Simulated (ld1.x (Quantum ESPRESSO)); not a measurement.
# Pseudopotential generation for Mn: TM, PBE, part 2 of 2

Aim: build the potential from the settings below, then test how well it stands in for the atom: other configurations, scattering, ghost states and the plane-wave cutoff that it needs.

ld1.x (Quantum ESPRESSO) 7.5; PBE, scalar-relativistic. Step numbers count through all parts.

## (3) Transferability test

Contents of Mn.test.in:

```
 &input
   title='Mn', zed=25., rel=1, dft='PBE', iswitch=2,
   config='[Ar] 3d5 4s2 4p0'
 /
 &test
   file_pseudo='Mn.UPF', nconf=8,
   configts(1)='3d5 4s2 4p0',
   configts(2)='3d5 4s1 4p0',
   configts(3)='3d5 4s0 4p0',
   configts(4)='3d4 4s0 4p0',
   configts(5)='3d3 4s0 4p0',
   configts(6)='3d5 4s1.5 4p0',
   configts(7)='3d4 4s2 4p1',
   configts(8)='3d5.5 4s1.5 4p0'
 /
```

Command:

```console
ld1.x < Mn.test.in > Mn.test.out
```

Mn.test.out, the pseudopotential blocks, each with the warnings that came before it:

```text
     ---------------------- Testing the pseudopotential ----------------------

     Mn
     scalar relativistic calculation

     atomic number is 25.00   valence charge is  7.00
     dft =PBE   lsd =0 sic =0 latt =0  beta=0.20 tr2=1.0E-14
     mesh =1187 r(mesh) = 100.09544 xmin = -7.00 dx = 0.01250

     n l     nl             e AE (Ry)        e PS (Ry)    De AE-PS (Ry)
     3 2     3D   1( 5.00)       -0.49765       -0.49766        0.00000
     1 0     4S   1( 2.00)       -0.37535       -0.37535        0.00000
     2 1     4P   1( 0.00)       -0.10072       -0.10072       -0.00000

     eps = 3.3E-17  iter =  6

     Etot =   -2316.594182 Ry,   -1158.297091 Ha,  -31518.869530 eV
     Etotps =   -45.268276 Ry,     -22.634138 Ha,    -615.906274 eV

     Ekin =      52.804606 Ry,      26.402303 Ha,     718.443267 eV
     Encl =     -79.124303 Ry,     -39.562152 Ha,   -1076.540987 eV
     Ehrt =      27.453892 Ry,      13.726946 Ha,     373.529225 eV
     Ecxc =     -25.255131 Ry,     -12.627565 Ha,    -343.613556 eV
     (Ecc =     -15.373549 Ry,      -7.686774 Ha,    -209.167789 eV)
     Epseu=     -21.147340 Ry,     -10.573670 Ha,    -287.724223 eV

     ---------------------- End of pseudopotential test ----------------------

     ---------------------- Testing the pseudopotential ----------------------

     Mn
     scalar relativistic calculation

     atomic number is 25.00   valence charge is  7.00
     dft =PBE   lsd =0 sic =0 latt =0  beta=0.20 tr2=1.0E-14
     mesh =1187 r(mesh) = 100.09544 xmin = -7.00 dx = 0.01250

     n l     nl             e AE (Ry)        e PS (Ry)    De AE-PS (Ry)
     3 2     3D   1( 5.00)       -1.09569       -1.09195       -0.00375
     1 0     4S   1( 1.00)       -0.87298       -0.87436        0.00138
     2 1     4P   1( 0.00)       -0.52869       -0.53014        0.00145

     eps = 8.4E-16  iter =  7

     Etot =   -2315.975618 Ry,   -1157.987809 Ha,  -31510.453542 eV
     Etotps =   -44.649091 Ry,     -22.324546 Ha,    -607.481834 eV
     dEtot_ae =       0.618564 Ry
     dEtot_ps =       0.619185 Ry,   Delta E=      -0.000621 Ry

     Ekin =      53.476004 Ry,      26.738002 Ha,     727.578096 eV
     Encl =     -75.042545 Ry,     -37.521272 Ha,   -1021.005837 eV
     Ehrt =      23.621104 Ry,      11.810552 Ha,     321.381493 eV
     Ecxc =     -24.926020 Ry,     -12.463010 Ha,    -339.135781 eV
     (Ecc =     -15.373549 Ry,      -7.686774 Ha,    -209.167789 eV)
     Epseu=     -21.777634 Ry,     -10.888817 Ha,    -296.299804 eV

     ---------------------- End of pseudopotential test ----------------------

     ---------------------- Testing the pseudopotential ----------------------

     Mn
     scalar relativistic calculation

     atomic number is 25.00   valence charge is  7.00
     dft =PBE   lsd =0 sic =0 latt =0  beta=0.20 tr2=1.0E-14
     mesh =1187 r(mesh) = 100.09544 xmin = -7.00 dx = 0.01250

     n l     nl             e AE (Ry)        e PS (Ry)    De AE-PS (Ry)
     3 2     3D   1( 5.00)       -1.78734       -1.77916       -0.00817  !
     1 0     4S   1( 0.00)       -1.42860       -1.43317        0.00456
     2 1     4P   1( 0.00)       -1.02115       -1.02884        0.00770  !

     eps = 7.1E-17  iter =  7

     Etot =   -2314.829120 Ry,   -1157.414560 Ha,  -31494.854637 eV
     Etotps =   -43.499722 Ry,     -21.749861 Ha,    -591.843869 eV
     dEtot_ae =       1.765062 Ry
     dEtot_ps =       1.768554 Ry,   Delta E=      -0.003492 Ry

     Ekin =      54.311415 Ry,      27.155707 Ha,     738.944443 eV
     Encl =     -70.284422 Ry,     -35.142211 Ha,    -956.268271 eV
     Ehrt =      19.806142 Ry,       9.903071 Ha,     269.476295 eV
     Ecxc =     -24.586910 Ry,     -12.293455 Ha,    -334.521957 eV
     (Ecc =     -15.373549 Ry,      -7.686774 Ha,    -209.167789 eV)
     Epseu=     -22.745947 Ry,     -11.372974 Ha,    -309.474379 eV

     ---------------------- End of pseudopotential test ----------------------

     Warning: n=1, l=0 expected 0 nodes, found 1
     ---------------------- Testing the pseudopotential ----------------------

     Mn
     scalar relativistic calculation

     atomic number is 25.00   valence charge is  7.00
     dft =PBE   lsd =0 sic =0 latt =0  beta=0.20 tr2=1.0E-14
     mesh =1187 r(mesh) = 100.09544 xmin = -7.00 dx = 0.01250

     n l     nl             e AE (Ry)        e PS (Ry)    De AE-PS (Ry)
     3 2     3D   1( 4.00)       -3.02839       -3.07062        0.04223  !
     1 0     4S   1( 0.00)       -2.21721       -2.21721        0.00000
     2 1     4P   1( 0.00)       -1.72124       -1.77874        0.05750  !

     eps = 5.5E-16  iter =  7

     Etot =   -2312.438988 Ry,   -1156.219494 Ha,  -31462.335241 eV
     Etotps =   -41.096588 Ry,     -20.548294 Ha,    -559.147561 eV
     dEtot_ae =       4.155194 Ry
     dEtot_ps =       4.171688 Ry,   Delta E=      -0.016495 Ry

     Ekin =      48.759125 Ry,      24.379562 Ha,     663.401687 eV
     Encl =     -59.560795 Ry,     -29.780397 Ha,    -810.365897 eV
     Ehrt =      13.856988 Ry,       6.928494 Ha,     188.533933 eV
     Ecxc =     -23.260450 Ry,     -11.630225 Ha,    -316.474545 eV
     (Ecc =     -15.373549 Ry,      -7.686774 Ha,    -209.167789 eV)
     Epseu=     -20.891456 Ry,     -10.445728 Ha,    -284.242739 eV

     ---------------------- End of pseudopotential test ----------------------

     Warning: n=2, l=1 expected 0 nodes, found 1
     ---------------------- Testing the pseudopotential ----------------------

     Mn
     scalar relativistic calculation

     atomic number is 25.00   valence charge is  7.00
     dft =PBE   lsd =0 sic =0 latt =0  beta=0.20 tr2=1.0E-14
     mesh =1187 r(mesh) = 100.09544 xmin = -7.00 dx = 0.01250

     n l     nl             e AE (Ry)        e PS (Ry)    De AE-PS (Ry)
     3 2     3D   1( 3.00)       -4.46327       -4.60051        0.13724  !
     1 0     4S   1( 0.00)       -3.10609       -3.10609        0.00000
     2 1     4P   1( 0.00)       -2.53034       -2.95894        0.42860  !

     eps = 2.8E-17  iter =  7

     Etot =   -2308.708065 Ry,   -1154.354033 Ha,  -31411.573444 eV
     Etotps =   -37.279003 Ry,     -18.639502 Ha,    -507.206676 eV
     dEtot_ae =       7.886117 Ry
     dEtot_ps =       7.989273 Ry,   Delta E=      -0.103156 Ry

     Ekin =      40.365678 Ry,      20.182839 Ha,     549.203025 eV
     Encl =     -46.747039 Ry,     -23.373519 Ha,    -636.025864 eV
     Ehrt =       8.367393 Ry,       4.183696 Ha,     113.844179 eV
     Ecxc =     -21.592575 Ry,     -10.796287 Ha,    -293.781945 eV
     (Ecc =     -15.373549 Ry,      -7.686774 Ha,    -209.167789 eV)
     Epseu=     -17.672460 Ry,      -8.836230 Ha,    -240.446071 eV

     ---------------------- End of pseudopotential test ----------------------

     ---------------------- Testing the pseudopotential ----------------------

     Mn
     scalar relativistic calculation

     atomic number is 25.00   valence charge is  7.00
     dft =PBE   lsd =0 sic =0 latt =0  beta=0.20 tr2=1.0E-14
     mesh =1187 r(mesh) = 100.09544 xmin = -7.00 dx = 0.01250

     n l     nl             e AE (Ry)        e PS (Ry)    De AE-PS (Ry)
     3 2     3D   1( 5.00)       -0.78360       -0.78187       -0.00173
     1 0     4S   1( 1.50)       -0.61587       -0.61637        0.00050
     2 1     4P   1( 0.00)       -0.30421       -0.30459        0.00038

     eps = 2.6E-15  iter =  7

     Etot =   -2316.347180 Ry,   -1158.173590 Ha,  -31515.508893 eV
     Etotps =   -45.021138 Ry,     -22.510569 Ha,    -612.543787 eV
     dEtot_ae =       0.247002 Ry
     dEtot_ps =       0.247138 Ry,   Delta E=      -0.000136 Ry

     Ekin =      53.114342 Ry,      26.557171 Ha,     722.657440 eV
     Encl =     -77.174885 Ry,     -38.587443 Ha,   -1050.017809 eV
     Ehrt =      25.553200 Ry,      12.776600 Ha,     347.668997 eV
     Ecxc =     -25.093836 Ry,     -12.546918 Ha,    -341.419031 eV
     (Ecc =     -15.373549 Ry,      -7.686774 Ha,    -209.167789 eV)
     Epseu=     -21.419959 Ry,     -10.709979 Ha,    -291.433385 eV

     ---------------------- End of pseudopotential test ----------------------

     ---------------------- Testing the pseudopotential ----------------------

     Mn
     scalar relativistic calculation

     atomic number is 25.00   valence charge is  7.00
     dft =PBE   lsd =0 sic =0 latt =0  beta=0.20 tr2=1.0E-14
     mesh =1187 r(mesh) = 100.09544 xmin = -7.00 dx = 0.01250

     n l     nl             e AE (Ry)        e PS (Ry)    De AE-PS (Ry)
     3 2     3D   1( 4.00)       -0.95515       -0.99984        0.04469  !
     1 0     4S   1( 2.00)       -0.52826       -0.52374       -0.00452
     2 1     4P   1( 1.00)       -0.19277       -0.19080       -0.00198

     eps = 7.6E-15  iter = 16

     Etot =   -2316.020807 Ry,   -1158.010403 Ha,  -31511.068361 eV
     Etotps =   -44.673943 Ry,     -22.336972 Ha,    -607.819963 eV
     dEtot_ae =       0.573375 Ry
     dEtot_ps =       0.594333 Ry,   Delta E=      -0.020958 Ry

     Ekin =      48.069697 Ry,      24.034848 Ha,     654.021541 eV
     Encl =     -74.142303 Ry,     -37.071151 Ha,   -1008.757417 eV
     Ehrt =      24.813219 Ry,      12.406609 Ha,     337.601041 eV
     Ecxc =     -24.478651 Ry,     -12.239325 Ha,    -333.049013 eV
     (Ecc =     -15.373549 Ry,      -7.686774 Ha,    -209.167789 eV)
     Epseu=     -18.935905 Ry,      -9.467953 Ha,    -257.636115 eV

     ---------------------- End of pseudopotential test ----------------------

     ---------------------- Testing the pseudopotential ----------------------

     Mn
     scalar relativistic calculation

     atomic number is 25.00   valence charge is  7.00
     dft =PBE   lsd =0 sic =0 latt =0  beta=0.20 tr2=1.0E-14
     mesh =1187 r(mesh) = 100.09544 xmin = -7.00 dx = 0.01250

     n l     nl             e AE (Ry)        e PS (Ry)    De AE-PS (Ry)
     3 2     3D   1( 5.50)       -0.35949       -0.35115       -0.00834  !
     1 0     4S   1( 1.50)       -0.33681       -0.33919        0.00239
     2 1     4P   1( 0.00)       -0.08287       -0.08435        0.00148

     eps = 4.6E-15  iter = 11

     Etot =   -2316.629599 Ry,   -1158.314799 Ha,  -31519.351400 eV
     Etotps =   -45.300611 Ry,     -22.650306 Ha,    -616.346215 eV
     dEtot_ae =      -0.035417 Ry
     dEtot_ps =      -0.032335 Ry,   Delta E=      -0.003082 Ry

     Ekin =      54.583053 Ry,      27.291527 Ha,     742.640271 eV
     Encl =     -80.711179 Ry,     -40.355590 Ha,   -1098.131537 eV
     Ehrt =      28.298093 Ry,      14.149046 Ha,     385.015163 eV
     Ecxc =     -25.512227 Ry,     -12.756114 Ha,    -347.111537 eV
     (Ecc =     -15.373549 Ry,      -7.686774 Ha,    -209.167789 eV)
     Epseu=     -21.958350 Ry,     -10.979175 Ha,    -298.758574 eV

     ---------------------- End of pseudopotential test ----------------------
```

Energies count from the reference configuration 3d5 4s2 4p0; the error is all-electron less pseudo. A star marks tests that logged a warning. The frozen-core shift comes from a second all-electron run, not shown, with the core orbitals held at their reference shape; it is that run's ΔE less the relaxed one.

| valence configuration | charge | ΔE all-electron (eV) | error AE − PS (meV) | frozen-core shift (meV) |
| --- | --- | --- | --- | --- |
| 3d5 4s1 4p0 | +1 | 8.416 | -8.4 | +2.2 |
| 3d5 4s0 4p0 | +2 | 24.015 | -48 | +9.7 |
| 3d4 4s0 4p0 * | +3 | 56.534 | -224 | +336 |
| 3d3 4s0 4p0 * | +4 | 107.296 | -1404 | +1844 |
| 3d5 4s1.5 4p0 | +0.5 | 3.361 | -1.9 | +0.7 |
| 3d4 4s2 4p1 | 0 | 7.801 | -285 | +192 |
| 3d5.5 4s1.5 4p0 | 0 | -0.482 | -42 | +25 |

## (4) Scattering by logarithmic derivatives

Taken from the files of the generation run. The phase is arctan(r·u′/u) with u = r·R, unwrapped, with energies in Ry. A pole is an energy at which the radial function vanishes at the test radius. The pseudo phase is shifted by a multiple of π to meet the all-electron one at the reference energy. Levels narrower than the energy grid can be missing from the poles. The last column is the largest difference on the grid between −1 and +1 Ry.

```tsv
channel	radius (bohr)	reference (Ry)	poles AE	poles PS	window around the reference with phases within 0.05 rad (Ry)	largest difference near zero (rad)
s	2.75	-0.38	1.28	1.26	below 3.1	0.001
p	2.75	-0.10	2.19	1.27, 3.12	below 0.5	0.082
d	2.75	-0.50	-0.38, 3.76	-0.38, 3.89	below 1.3	0.012
```

Phases (rad) along the scan:

```
E (Ry)    p AE    p PS    s AE    s PS
 -2.00   1.287   1.282   1.235   1.238
 -1.52   1.236   1.231   1.143   1.145
 -1.04   1.152   1.147   0.938   0.939
 -0.56   0.979   0.976   0.254   0.254
 -0.08   0.493   0.493  -0.948  -0.948
  0.40  -0.647  -0.685  -1.351  -1.351
  0.88  -1.222  -1.304  -1.499  -1.501
  1.36  -1.421  -1.660  -1.582  -1.585
  1.84  -1.521  -4.298  -1.643  -1.649
  2.32  -1.587  -4.590  -1.700  -1.712
  2.80  -1.640  -4.675  -1.765  -1.792
  3.28  -1.692  -4.729  -1.858  -1.928
  3.76  -1.755  -4.773  -2.033  -2.286
  4.24  -1.847  -4.817  -2.503  -3.512
  4.72  -2.024  -4.869  -3.641  -4.276
```

## (5) Cutoff and ghost test in a Bessel basis

This step uses the generator's waves and projectors in a separate script. Basis: spherical Bessel functions vanishing at 20 bohr, q² up to the cutoff; potential fixed at the reference.

All-electron valence levels (Ry): 4s -0.3754, 4p -0.1007, 3d -0.4976. The lowest levels of each channel (Ry) by cutoff; the last column sums, over occupied levels, occupation times the distance from the level at 400 Ry. A positive value at high cutoff is not a bound level.

```
cutoff (Ry)     s #1     s #2     p #1     d #1    f #1  Σ f·Δε (mRy)
          8  -0.3767   0.0029  -0.1005   0.0534  0.1098        2757.8
         15  -1.6514  -0.3740  -0.1007   0.0523  0.1098        2752.4
         25  -2.5134  -0.3753  -0.1007   0.0503  0.1098        2739.7
         40  -2.6635  -0.3754  -0.1007   0.0280  0.1098        2628.5
         60  -2.6748  -0.3754  -0.1007  -0.2434  0.1098        1271.5
         90  -2.6752  -0.3754  -0.1007  -0.4751  0.1098         112.8
        120  -2.6752  -0.3754  -0.1007  -0.4969  0.1098           3.7
        140  -2.6752  -0.3754  -0.1007  -0.4975  0.1098           0.9
        180  -2.6752  -0.3754  -0.1007  -0.4975  0.1098           0.7
        400  -2.6752  -0.3754  -0.1007  -0.4977  0.1098           0.0
```

The sum stays within 10 mRy from 120 Ry and within 1 mRy from 140 Ry. The sum leaves out empty levels, which can need more. Ghost test: ghost state, bound below the all-electron valence or empty levels of the same l: s at -36.4 eV.

## (6) What came out

What follows sums up all 2 parts.

```
                                                quantity                                                       value
               cutoffs for 10 and 1 mRy, occupied levels                                           120 Ry and 140 Ry
                                            bound ghosts                                              s at -36.40 eV
                            largest test error (AE − PS)  -1404 meV, for 3d3 4s0 4p0 (one of 2 tests with a warning)
largest phase difference near zero energy, channels read                                                   0.082 rad
```

A bound ghost (s) makes it unfit for use: electrons can fall into a state that the atom doesn't have. By total energies transferability is poor: the largest error is 1404 meV on 107.3 eV, for 3d3 4s0 4p0. That test lies far up in energy; among those under 40 eV, nearer to bonding, the largest error is 285 meV. Freezing the core accounts for most of it. It counts as hard, with 120 Ry needed at the looser tolerance. The slowest occupied level is 3d: taken alone it needs 120 Ry to come within 1 mRy, against 18 Ry for 4s. Near zero energy the largest phase difference among the channels read is 0.08 rad, in the p channel.

Run time: the run behind this took 2.1 s (wall time) on one thread of Arm Neoverse V1. The machine was shared with other jobs.
